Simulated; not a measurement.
C2H7FGe, SMILES [CH3][GeH2][CH2]F: an atomisation energy, run with an electronic-structure code, Python API.

Script `c2h7fge_tae.py`:
```python
# -*- coding: utf-8 -*-
from collections import Counter

import dft as az


def total_energy(molecule, charge=0, unpaired=0):
    calc = (
        molecule.calculation()
        .basis(gaussian='def2-SVPD')
        .correlation('MP2', electrons='valence')
        .accuracy('medium')
    )
    if charge:
        calc = calc.charge(charge)
    if unpaired:
        calc = calc.spin('collinear', total=unpaired)
    report = calc.run(threads=1).report
    if report['published_state_doubts']:
        print('  doubts:', report['published_state_doubts'])
    return report['free_energy_ev']


def main():
    geometry = (
        az.Crystal.molecule()
        .atom('C', (0.0942, 1.5365, -0.3218))
        .atom('Ge', (0.2385, -0.3247, -0.6791))
        .atom('C', (-0.3627, -1.3218, 0.873))
        .atom('F', (0.5306, -0.9658, 1.9649))
        .atom('H', (-1.0153, 1.8013, -0.1301))
        .atom('H', (0.6733, 1.8817, 0.5343))
        .atom('H', (0.3957, 2.1561, -1.2232))
        .atom('H', (-0.5958, -0.7017, -1.8997))
        .atom('H', (1.7321, -0.6243, -0.9394))
        .atom('H', (-0.2248, -2.4085, 0.7114))
        .atom('H', (-1.4006, -1.0859, 1.1304))
    )

    unpaired = {'C': 2, 'Ge': 2, 'F': 1, 'H': 1}
    counts = Counter(site.symbol for site in geometry.cartesian_sites)
    atom_energy = {s: total_energy(az.Crystal.molecule().atom(s, (0, 0, 0)), 0, unpaired[s]) for s in counts}
    whole = total_energy(geometry, 0, 0)
    for s, e in atom_energy.items():
        print(f'{s:2s} x{counts[s]}  {e:14.5f} eV')
    print(f'C2H7FGe: {whole:.5f} eV')
    split = sum(counts[s] * e for s, e in atom_energy.items()) - whole
    print(f'atomisation energy (no zero-point term): {96.485332 * split:.1f} kJ/mol, {split / sum(counts.values()):.3f} eV an atom')


if __name__ == '__main__':
    main()
```

What does it cost to take this molecule apart into atoms?

3623.8 kJ/mol from the electronic energies, without the zero-point term.

The run itself:

Output of `python c2h7fge_tae.py`:
```text
C  x2     -1025.86273 eV
Ge x1    -56469.94495 eV
F  x1     -2705.78400 eV
H  x7       -13.58606 eV
C2H7FGe: -61360.11518 eV
atomisation energy (no zero-point term): 3623.8 kJ/mol, 3.414 eV an atom
```

Caveats:
- These settings explore the input space; basis and method may be short of convergence.
- The geometry is a force-field or estimated start, not a minimum of this method, and the basis set is short of its limit. All parts are taken at fixed geometry, without zero-point energy.
- In double-zeta sets correlated atomisation energies come out some 10 to 15 % low.
- Run time: 7.4 s on 1 thread of Arm Neoverse V2 (shared host), peak memory 0.44 GiB.

(A comment or docstring line of the script was reworded after the run, the code is as it ran; lines on the test bed's own set-up are left out of the output.)
